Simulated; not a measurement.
This script drives the program's Python interface.

The script, `opt_c4h6geo.py`:
```python
# -*- coding: utf-8 -*-
import warnings

import dft as az
import numpy as np

warnings.simplefilter("ignore", az.DeckWarning)

geometry_ang = [
    ("Ge", [2.1421, 0.053, -0.1965]),
    ("C", [0.2252, 0.0334, -0.163]),
    ("C", [-0.5549, -0.0731, 0.9677]),
    ("C", [-1.8579, -0.0725, 0.5183]),
    ("C", [-1.7886, 0.0292, -0.8569]),
    ("O", [-0.5317, 0.0876, -1.2332]),
    ("H", [2.6272, 0.8702, -1.4209]),
    ("H", [2.6684, -1.4011, -0.3008]),
    ("H", [2.6728, 0.7042, 1.106]),
    ("H", [-0.2175, -0.1453, 1.9931]),
    ("H", [-2.7536, -0.1416, 1.1209]),
    ("H", [-2.6314, 0.056, -1.5346]),
]
c4h6geo = az.Crystal.molecule()
for symbol, xyz in geometry_ang:
    c4h6geo = c4h6geo.atom(symbol, xyz)

calc = c4h6geo.calculation().basis(gaussian="def2-SVP").functional("PBE0").scf(lower_state_search="off")
symbols = [site.symbol for site in c4h6geo.cartesian_sites]
start = np.array([site.position_ang for site in c4h6geo.cartesian_sites], dtype=float)
summary = calc.relax(force_tolerance=0.01).run(threads=1, backend="cpu").report
end = np.array(summary["positions_ang"])

for key in ("converged", "free_energy_ev", "reference_energy_ev", "n_frozen", "n_occupied", "n_virtual"):
    print(f"{key:22s} {summary[key]}")

print("bond        before    after (A)")
for i, j in [(0, 1), (0, 6), (0, 7), (0, 8), (1, 2), (1, 5), (2, 3), (2, 9), (3, 4), (3, 10), (4, 5), (4, 11)]:
    d0, d1 = (np.linalg.norm(xyz[i] - xyz[j]) for xyz in (start, end))
    print(f"{symbols[i]}{i}-{symbols[j]}{j}".ljust(10), f"{d0:8.4f} {d1:8.4f}")
```

It is started by `python opt_c4h6geo.py`. How long does it take on 1 thread of Arm Neoverse V1, on a shared host, and how much memory does it need?

It took about 110 s, with a peak of 0.38 GiB, for 1 run of the engine.

Running `python opt_c4h6geo.py` prints:
```text
converged              True
free_energy_ev         -62783.98145849201
reference_energy_ev    -62783.98145849201
n_frozen               0
n_occupied             [35, 35]
n_virtual              [97, 97]
bond        before    after (A)
Ge0-C1       1.9173   1.9343
Ge0-H6       1.5499   1.5383
Ge0-H7       1.5499   1.5384
Ge0-H8       1.5499   1.5366
C1-C2        1.3778   1.3702
C1-O5        1.3119   1.3602
C2-C3        1.3783   1.4279
C2-H9        1.0819   1.0885
C3-C4        1.3807   1.3630
C3-H10       1.0817   1.0879
C4-O5        1.3133   1.3446
C4-H11       1.0818   1.0875
```

These settings explore the input space; basis and method may be short of convergence. The end point is the stationary point reached from this start; no frequency run checks that it is a minimum, and the basis set is modest.

(A comment or docstring line of the script was reworded after the run, the code is as it ran; lines on the test bed's own set-up are left out of the output.)
